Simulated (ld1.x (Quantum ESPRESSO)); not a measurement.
# Pseudopotential generation for praseodymium: PAW, PBE

Aim: build the potential from the settings below, then test how well it stands in for the atom: other configurations, scattering, ghost states and the plane-wave cutoff that it needs.

Method: ld1.x (Quantum ESPRESSO) 7.5, PBE, scalar-relativistic.

### Step 1. The atom and the settings

The settings as typed:

```json
{
 "element": "praseodymium (Pr, Z = 59)",
 "type": "PAW",
 "frozen core": "[Kr] 4d10",
 "valence charge": "13",
 "reference configuration": "4f3 5s2 5p6 5d0 6s2 6p0",
 "partial waves": "5s (bound): rcut 1.95, rcutus 2.30 bohr; 6s (bound): rcut 1.95, rcutus 2.30 bohr; 5p (bound): rcut 2.90, rcutus 3.25 bohr; 6p (bound, empty): rcut 2.90, rcutus 3.25 bohr; 5d (bound, empty): rcut 2.60, rcutus 3.25 bohr; 5d channel at 0.25 Ry: rcut 2.60, rcutus 3.25 bohr; 4f (bound): rcut 0.80, rcutus 0.95 bohr; 4f channel at 5.25 Ry: rcut 0.80, rcutus 0.95 bohr",
 "local potential": "all-electron potential smoothed inside 2.10 bohr (lloc = -1)",
 "core correction": "Bessel-smoothed model core inside 0.95 bohr",
 "augmentation charge": "PSQ, inside the norm-conserving radii"
}
```

The outer shells as boxes (Hund's rule for the drawing; the calculation is spin-unpolarised):

```
[Kr] core
4d [↑↓][↑↓][↑↓][↑↓][↑↓]
4f [↑ ][↑ ][↑ ][  ][  ][  ][  ]
5s [↑↓]
5p [↑↓][↑↓][↑↓]
5d [  ][  ][  ][  ][  ]
6s [↑↓]
6p [  ][  ][  ]
```

### Step 2. Generation

File Pr.in:

```
 &input
   title='Pr', zed=59., rel=1, dft='PBE', iswitch=3,
   config='[Xe] 4f3 5d0 6s2 6p0',
   nld=4, rlderiv=3.55, eminld=-5.0, emaxld=5.0, deld=0.02
 /
 &inputp
   pseudotype=3, lpaw=.true., tm=.true., lloc=-1, rcloc=2.10,
   nlcc=.true., new_core_ps=.true., rcore=0.95,
   which_augfun='PSQ', rmatch_augfun_nc=.true.,
   file_pseudopw='Pr.UPF', file_wfcaegen='ae.wfc', file_wfcncgen='nc.wfc', file_beta='beta', file_chi='chi', file_wfcusgen='us.wfc'
 /
8
5S  1  0   2.00   0.00  1.95  2.30  0.0
6S  2  0   2.00   0.00  1.95  2.30  0.0
5P  2  1   6.00   0.00  2.90  3.25  0.0
6P  3  1   0.00   0.00  2.90  3.25  0.0
5D  3  2   0.00   0.00  2.60  3.25  0.0
5D  3  2   0.00   0.25  2.60  3.25  0.0
4F  4  3   3.00   0.00  0.80  0.95  0.0
4F  4  3   0.00   5.25  0.80  0.95  0.0
 &test
   configts(1)='4f3 5s2 5p6 5d0 6s2 6p0'
 /
```

Command:

```bash
$ ld1.x < Pr.in > Pr.out
```

Output in Pr.out (without the banner and most projector matrices):

```text
     Program LD1 v.7.5
     --------------------------- All-electron run ----------------------------

     Pr
     scalar relativistic calculation

     atomic number is 59.00
     dft =PBE   lsd =0 sic =0 latt =0  beta=0.20 tr2=1.0E-14
     Exchange-correlation= PBE
                           (   1   4   3   4   0   0   0)
     mesh =1255 r(mesh) =  99.23220 a.u. xmin = -7.00 dx = 0.01250
     1 Ry =  13.60569312 eV, c = 137.03599908

     n l     nl                  e(Ry)          e(Ha)          e(eV)
     1 0     1S 1( 2.00)     -3073.5350     -1536.7675    -41817.5742
     2 0     2S 1( 2.00)      -494.4535      -247.2267     -6727.3822
     2 1     2P 1( 6.00)      -442.4011      -221.2006     -6019.1736
     3 0     3S 1( 2.00)      -106.6744       -53.3372     -1451.3792
     3 1     3P 1( 6.00)       -90.1906       -45.0953     -1227.1060
     4 0     4S 1( 2.00)       -21.2035       -10.6018      -288.4886
     4 1     4P 1( 6.00)       -15.8194        -7.9097      -215.2338
     3 2     3D 1(10.00)       -67.0594       -33.5297      -912.3895
     5 0     5S 1( 2.00)        -2.8684        -1.4342       -39.0260
     5 1     5P 1( 6.00)        -1.5782        -0.7891       -21.4720
     4 2     4D 1(10.00)        -8.1219        -4.0610      -110.5042
     4 3     4F 1( 3.00)        -0.0919        -0.0459        -1.2501
     5 2     5D 1( 0.00)        -0.1487        -0.0743        -2.0230
     6 0     6S 1( 2.00)        -0.2544        -0.1272        -3.4616
     6 1     6P 1( 0.00)        -0.0915        -0.0457        -1.2446

     final scf error:  9.3E-15 reached in  35 iterations

     Etot =  -18474.668431 Ry,   -9237.334216 Ha, -251360.669226 eV

     Ekin =   19622.613744 Ry,    9811.306872 Ha,  266979.260866 eV
     Encl =  -44822.601616 Ry,  -22411.300808 Ha, -609842.562557 eV
     Eh   =    7156.830563 Ry,    3578.415282 Ha,   97373.640376 eV
     Exc  =    -431.511122 Ry,    -215.755561 Ha,   -5871.007909 eV

     normalization and overlap integrals

     s(1S/1S) =  1.000000  <r> =   0.0241  <r2> =    0.0008  r(max) =   0.0153
     s(2S/2S) =  1.000000  <r> =   0.1031  <r2> =    0.0125  r(max) =   0.0872
     s(2P/2P) =  1.000000  <r> =   0.0905  <r2> =    0.0100  r(max) =   0.0705
     s(3S/3S) =  1.000000  <r> =   0.2723  <r2> =    0.0847  r(max) =   0.2491
     s(3P/3P) =  1.000000  <r> =   0.2704  <r2> =    0.0848  r(max) =   0.2429
     s(4S/4S) =  1.000000  <r> =   0.6225  <r2> =    0.4371  r(max) =   0.5755
     s(4P/4P) =  1.000000  <r> =   0.6594  <r2> =    0.4944  r(max) =   0.6050
     s(3D/3D) =  1.000000  <r> =   0.2475  <r2> =    0.0722  r(max) =   0.2014
     s(5S/5S) =  1.000000  <r> =   1.5077  <r2> =    2.5567  r(max) =   1.3464
     s(5P/5P) =  1.000000  <r> =   1.7670  <r2> =    3.5489  r(max) =   1.5257
     s(4D/4D) =  1.000000  <r> =   0.7272  <r2> =    0.6138  r(max) =   0.6360
     s(4F/4F) =  1.000001  <r> =   1.2101  <r2> =    2.1622  r(max) =   0.6942
     s(5D/5D) =  1.000000  <r> =   3.3279  <r2> =   13.7383  r(max) =   2.2761
     s(6S/6S) =  1.000000  <r> =   4.4989  <r2> =   22.9516  r(max) =   3.8476
     s(6P/6P) =  1.000000  <r> =   6.1811  <r2> =   43.8095  r(max) =   5.1293

     ------------------------ End of All-electron run ------------------------

     --------------------- Generating PAW atomic setup --------------------

      Generating local potential from pseudized AE potential:
      Matching radius rcloc =   2.1000

      Local pseudo, rcloc= 2.112 Estimated cut-off energy=     5.62 Ry

      Computing core charge for nlcc:

       r > 0.96 : true rho core
      Core charge pseudized with two Bessel functions
      Integrated core pseudo-charge :  25.37
      Wfc-us  5S rcutus= 2.276  Estimated cut-off energy=    10.49 Ry
      Wfc-us  6S rcutus= 2.276  Estimated cut-off energy=    20.72 Ry
      Wfc-us  5P rcutus= 3.230  Estimated cut-off energy=     8.39 Ry
      Wfc-us  6P rcutus= 3.230  Estimated cut-off energy=    15.73 Ry
      Wfc-us  5D rcutus= 3.230  Estimated cut-off energy=    10.91 Ry
      Wfc-us  5D rcutus= 3.230  Estimated cut-off energy=    13.02 Ry
      Wfc-us  4F rcutus= 0.949  Estimated cut-off energy=   171.68 Ry
      Wfc-us  4F rcutus= 0.949  Estimated cut-off energy=   211.98 Ry

     Required augmentation: PSQ   radius:    3.250000

     Q pseudized with Bessel functions
     Expected ecutrho=    1008.0996 due to l1=  3   l2=  3

     Estimated PAW energy = -507.901502 Ryd

     The PAW screened D coefficients
     6.79582     2.61198     0.00000     0.00000     0.00000     0.00000
     0.00000     0.00000
     2.61198     0.97726     0.00000     0.00000     0.00000     0.00000
     0.00000     0.00000
     0.00000     0.00000    -0.35344     0.85642     0.00000     0.00000
     0.00000     0.00000
     0.00000     0.00000     0.85642     0.72065     0.00000     0.00000
     0.00000     0.00000
     0.00000     0.00000     0.00000     0.00000     0.05028     0.05405
     0.00000     0.00000
     0.00000     0.00000     0.00000     0.00000     0.05405     0.05651
     0.00000     0.00000
     0.00000     0.00000     0.00000     0.00000     0.00000     0.00000
    -8.65814    -5.42598
     0.00000     0.00000     0.00000     0.00000     0.00000     0.00000
    -5.42598    -4.06006

     The PAW descreened D coefficients (US)
     0.27542    -0.17842     0.00000     0.00000     0.00000     0.00000
     0.00000     0.00000
    -0.17842    -0.87374     0.00000     0.00000     0.00000     0.00000
     0.00000     0.00000
     0.00000     0.00000     2.41740    -0.23108     0.00000     0.00000
     0.00000     0.00000
     0.00000     0.00000    -0.23108    -1.58074     0.00000     0.00000
     0.00000     0.00000
     0.00000     0.00000     0.00000     0.00000    -0.18170     0.25900
     0.00000     0.00000
     0.00000     0.00000     0.00000     0.00000     0.25900     0.28259
     0.00000     0.00000
     0.00000     0.00000     0.00000     0.00000     0.00000     0.00000
    -6.89120    -3.99438
     0.00000     0.00000     0.00000     0.00000     0.00000     0.00000
    -3.99438    -2.57702

     ------------------- End of pseudopotential generation -------------------

     [... the all-electron block is printed once more ...]


     Computing logarithmic derivative in   3.54746
     Computing logarithmic derivative in   3.54746
     Computing the partial wave expansion
     R is outside the sphere for l=    0 j= 0.00
     R is outside the sphere for l=    0 j= 0.00
     R is outside the sphere for l=    1 j= 0.00
     R is outside the sphere for l=    1 j= 0.00
     R is outside the sphere for l=    2 j= 0.00
     R is outside the sphere for l=    2 j= 0.00
     R is outside the sphere for l=    3 j= 0.00
     R is outside the sphere for l=    3 j= 0.00

     ---------------------- Testing the pseudopotential ----------------------

     Pr
     scalar relativistic calculation

     atomic number is 59.00   valence charge is 13.00
     dft = SLA  PW   PBX  PBC   lsd =0 sic =0 latt =0  beta=0.20 tr2=1.0E-14
     mesh =1255 r(mesh) =  99.23220 xmin = -7.00 dx = 0.01250

     n l     nl             e AE (Ry)        e PS (Ry)    De AE-PS (Ry)
     4 3     4F   1( 3.00)       -0.09188       -0.09244        0.00056
     1 0     5S   1( 2.00)       -2.86836       -2.86863        0.00028
     2 1     5P   1( 6.00)       -1.57816       -1.57846        0.00030
     3 2     5D   1( 0.00)       -0.14869       -0.14883        0.00014
     2 0     6S   1( 2.00)       -0.25442       -0.25442        0.00000
     3 1     6P   1( 0.00)       -0.09148       -0.09155        0.00008

     eps = 9.1E-16  iter = 16

     Etot =  -18474.668431 Ry,   -9237.334216 Ha, -251360.669226 eV
     Etotps =  -507.901508 Ry,    -253.950754 Ha,   -6910.352049 eV

     Ekin =     180.972216 Ry,      90.486108 Ha,    2462.252430 eV
     Encl =    -339.257901 Ry,    -169.628950 Ha,   -4615.838886 eV
     Ehrt =      81.893738 Ry,      40.946869 Ha,    1114.221068 eV
     Ecxc =    -431.509561 Ry,    -215.754780 Ha,   -5870.986662 eV
     (Ecc =     -81.085388 Ry,     -40.542694 Ha,   -1103.222905 eV)

     ---------------------- End of pseudopotential test ----------------------
```

It took 2.2 s on 1 thread of Neoverse-V2, shared host. This counts the later configuration tests of the new file too.

All-electron and pseudo partial waves u(r) = r·R(r), from the program's wave files:

```csv
r (bohr),6p AE,6p PS
0.163,0.0616,0.0226
0.325,-0.0143,0.0861
0.488,-0.1048,0.1809
0.650,-0.0685,0.2905
0.813,0.0222,0.3987
0.975,0.1057,0.4871
1.138,0.1603,0.5436
1.300,0.1826,0.5595
1.463,0.1781,0.5333
1.625,0.1538,0.4701
1.788,0.1159,0.3785
1.950,0.0704,0.2716
2.113,0.0208,0.1605
2.275,-0.0296,0.0570
2.438,-0.0792,-0.0332
2.600,-0.1264,-0.1066
2.763,-0.1709,-0.1648
2.925,-0.2118,-0.2108
3.088,-0.2494,-0.2494
3.250,-0.2832,-0.2832
3.413,-0.3138,-0.3138
3.575,-0.3408,-0.3408
3.738,-0.3647,-0.3647
3.900,-0.3851,-0.3851
4.063,-0.4025,-0.4025
4.225,-0.4168,-0.4168
```

### Step 3. Testing the new file in other configurations

File Pr.test.in:

```
 &input
   title='Pr', zed=59., rel=1, dft='PBE', iswitch=2,
   config='[Xe] 4f3 5d0 6s2 6p0'
 /
 &test
   file_pseudo='Pr.UPF', nconf=8,
   configts(1)='4f3 5s2 5p6 5d0 6s2 6p0',
   configts(2)='4f3 5s2 5p6 5d0 6s1 6p0',
   configts(3)='4f3 5s2 5p6 5d0 6s0 6p0',
   configts(4)='4f2 5s2 5p6 5d0 6s0 6p0',
   configts(5)='4f2 5s2 5p6 5d1 6s1 6p0',
   configts(6)='4f4 5s2 5p6 5d0 6s0 6p0',
   configts(7)='4f3 5s2 5p6 5d0 6s0 6p1',
   configts(8)='4f3 5s2 5p6 5d0.5 6s1.5 6p0'
 /
```

Command:

```bash
$ ld1.x < Pr.test.in > Pr.test.out
```

Pr.test.out, the pseudopotential blocks:

```text
     ---------------------- Testing the pseudopotential ----------------------

     Pr
     scalar relativistic calculation

     atomic number is 59.00   valence charge is 13.00
     dft =SLA  PW   PBX  PBC   lsd =0 sic =0 latt =0  beta=0.20 tr2=1.0E-14
     mesh =1255 r(mesh) =  99.23220 xmin = -7.00 dx = 0.01250

     n l     nl             e AE (Ry)        e PS (Ry)    De AE-PS (Ry)
     4 3     4F   1( 3.00)       -0.09188       -0.09244        0.00056
     1 0     5S   1( 2.00)       -2.86836       -2.86863        0.00028
     2 1     5P   1( 6.00)       -1.57816       -1.57846        0.00030
     3 2     5D   1( 0.00)       -0.14869       -0.14883        0.00014
     2 0     6S   1( 2.00)       -0.25442       -0.25442        0.00000
     3 1     6P   1( 0.00)       -0.09148       -0.09155        0.00008

     eps = 8.2E-16  iter = 16

     Etot =  -18474.668431 Ry,   -9237.334216 Ha, -251360.669226 eV
     Etotps =  -507.901508 Ry,    -253.950754 Ha,   -6910.352049 eV

     Ekin =     180.972216 Ry,      90.486108 Ha,    2462.252431 eV
     Encl =    -339.257901 Ry,    -169.628950 Ha,   -4615.838886 eV
     Ehrt =      81.893738 Ry,      40.946869 Ha,    1114.221068 eV
     Ecxc =    -431.509561 Ry,    -215.754780 Ha,   -5870.986662 eV
     (Ecc =     -81.085388 Ry,     -40.542694 Ha,   -1103.222905 eV)

     ---------------------- End of pseudopotential test ----------------------

     ---------------------- Testing the pseudopotential ----------------------

     Pr
     scalar relativistic calculation

     atomic number is 59.00   valence charge is 13.00
     dft =SLA  PW   PBX  PBC   lsd =0 sic =0 latt =0  beta=0.20 tr2=1.0E-14
     mesh =1255 r(mesh) =  99.23220 xmin = -7.00 dx = 0.01250

     n l     nl             e AE (Ry)        e PS (Ry)    De AE-PS (Ry)
     4 3     4F   1( 3.00)       -0.51664       -0.50963       -0.00701  !
     1 0     5S   1( 2.00)       -3.29890       -3.29822       -0.00069
     2 1     5P   1( 6.00)       -2.00786       -2.00719       -0.00068
     3 2     5D   1( 0.00)       -0.53977       -0.54069        0.00092
     2 0     6S   1( 1.00)       -0.59394       -0.59615        0.00221
     3 1     6P   1( 0.00)       -0.38207       -0.38345        0.00138

     eps = 9.5E-15  iter = 23

     Etot =  -18474.247966 Ry,   -9237.123983 Ha, -251354.948500 eV
     Etotps =  -507.479328 Ry,    -253.739664 Ha,   -6904.608002 eV
     dEtot_ae =       0.420466 Ry
     dEtot_ps =       0.422180 Ry,   Delta E=      -0.001714 Ry

     Ekin =     180.158218 Ry,      90.079109 Ha,    2451.177425 eV
     Encl =    -332.956645 Ry,    -166.478323 Ha,   -4530.105935 eV
     Ehrt =      76.609466 Ry,      38.304733 Ha,    1042.324887 eV
     Ecxc =    -431.290367 Ry,    -215.645183 Ha,   -5868.004379 eV
     (Ecc =     -81.085388 Ry,     -40.542694 Ha,   -1103.222905 eV)

     ---------------------- End of pseudopotential test ----------------------

     ---------------------- Testing the pseudopotential ----------------------

     Pr
     scalar relativistic calculation

     atomic number is 59.00   valence charge is 13.00
     dft =SLA  PW   PBX  PBC   lsd =0 sic =0 latt =0  beta=0.20 tr2=1.0E-14
     mesh =1255 r(mesh) =  99.23220 xmin = -7.00 dx = 0.01250

     n l     nl             e AE (Ry)        e PS (Ry)    De AE-PS (Ry)
     4 3     4F   1( 3.00)       -1.01718       -1.01048       -0.00670  !
     1 0     5S   1( 2.00)       -3.80489       -3.80517        0.00027
     2 1     5P   1( 6.00)       -2.50940       -2.51185        0.00245
     3 2     5D   1( 0.00)       -0.99255       -0.99550        0.00295
     2 0     6S   1( 0.00)       -0.96939       -0.97448        0.00509  !
     3 1     6P   1( 0.00)       -0.69991       -0.70699        0.00708  !

     eps = 6.8E-15  iter = 13

     Etot =  -18473.466989 Ry,   -9236.733495 Ha, -251344.322773 eV
     Etotps =  -506.694606 Ry,    -253.347303 Ha,   -6893.931314 eV
     dEtot_ae =       1.201442 Ry
     dEtot_ps =       1.206902 Ry,   Delta E=      -0.005460 Ry

     Ekin =     179.662528 Ry,      89.831264 Ha,    2444.433226 eV
     Encl =    -326.121068 Ry,    -163.060534 Ha,   -4437.103171 eV
     Ehrt =      70.793669 Ry,      35.396834 Ha,     963.196933 eV
     Ecxc =    -431.029735 Ry,    -215.514867 Ha,   -5864.458301 eV
     (Ecc =     -81.085388 Ry,     -40.542694 Ha,   -1103.222905 eV)

     ---------------------- End of pseudopotential test ----------------------
```

5 tests gave no usable energy difference (4f2 5s2 5p6 5d0 6s0 6p0; 4f2 5s2 5p6 5d1 6s1 6p0; 4f4 5s2 5p6 5d0 6s0 6p0; 4f3 5s2 5p6 5d0 6s0 6p1; others); the test run stopped with "negative rho".

The tests as a table, with energies relative to 4f3 5s2 5p6 5d0 6s2 6p0.

```csv
valence configuration,charge,ΔE all-electron (eV),error AE − PS (meV)
4f3 5s2 5p6 5d0 6s1 6p0,+1,5.721,-23
4f3 5s2 5p6 5d0 6s0 6p0,+2,16.346,-74
```

### Step 4. Logarithmic derivatives

Taken from the files of the generation run. The phase is arctan(r·u′/u) with u = r·R, unwrapped, with energies in Ry. A pole is an energy at which the radial function vanishes at the test radius. The pseudo phase is shifted by a multiple of π to meet the all-electron one at the reference energy. Levels narrower than the energy grid can be missing from the poles. Left out: s, p, where the overlap operator is not positive , so their phases aren't trusted. The last column is the largest difference on the grid between −1 and +1 Ry.

| channel | radius (bohr) | reference (Ry) | poles AE | poles PS | window around the reference with phases within 0.05 rad (Ry) | largest difference near zero (rad) |
| --- | --- | --- | --- | --- | --- | --- |
| d | 3.55 | -0.15 | 0.31, 4.00 | 0.31, 3.80 | below 1.8 | 0.001 |
| f | 3.55 | -0.09 | -0.06, 2.41 | -0.06, 2.41 | the whole range | 0.004 |

Phases (rad) along the scan:

```csv
E (Ry),f AE,f PS,d AE,d PS
-5.00,1.450,1.450,1.443,1.443
-4.48,1.444,1.444,1.436,1.435
-3.96,1.436,1.436,1.427,1.427
-3.44,1.428,1.428,1.415,1.415
-2.92,1.417,1.417,1.401,1.401
-2.40,1.403,1.403,1.382,1.382
-1.88,1.386,1.386,1.354,1.354
-1.36,1.361,1.361,1.307,1.307
-0.84,1.321,1.321,1.199,1.199
-0.32,1.219,1.219,0.483,0.483
0.20,-1.902,-1.902,-1.499,-1.499
0.72,-2.254,-2.253,-1.727,-1.727
1.24,-3.827,-3.823,-1.931,-1.933
1.76,-4.515,-4.514,-2.704,-2.746
2.28,-4.685,-4.685,-4.235,-4.267
2.80,-4.785,-4.785,-4.534,-4.551
3.32,-4.901,-4.901,-4.638,-4.654
3.84,-5.215,-5.213,-4.698,-4.716
4.36,-7.072,-7.071,-4.744,-4.770
4.88,-7.629,-7.629,-4.790,-4.836
```

### Step 5. Cutoff and ghost test in a Bessel basis

A separate test, outside the generator: the pseudo-atom's Hamiltonian at the reference potential is diagonalised in spherical Bessel functions j_l(qr) that vanish at 20 bohr, with q² up to the cutoff.

No cutoffs are read. The overlap operator is not positive in s, p (lowest eigenvalue -17.363), so the test is not defined there. The ghost test is not conclusive.

### Step 6. Results

```
                                                quantity                                                    value
                                                 cutoffs                                           not determined
                                            bound ghosts                                           not determined
                            largest test error (AE − PS)  -74 meV, for 4f3 5s2 5p6 5d0 6s0 6p0 (5 tests unsolved)
largest phase difference near zero energy, channels read                                                0.004 rad
         lowest eigenvalue of the overlap (Bessel basis)                                              -17.363 (s)
               density cutoff estimated by the generator                                                  1008 Ry
```

The overlap operator is not positive definite in s, p, so a plane-wave run would break down once the basis is large enough. The worst unpolarised test, 4f3 5s2 5p6 5d0 6s0 6p0, is off by 74 meV on 16.3 eV; by total energies transferability rates as fair where solved. The test run broke off, so later configurations gave nothing; the verdict rests on few tests. No cutoffs are read. Ghosts could not be judged. Near zero energy the phases of the channels with partial waves that could be evaluated agree within 0.004 rad. These are tests on the free atom; a crystal test is still owed.
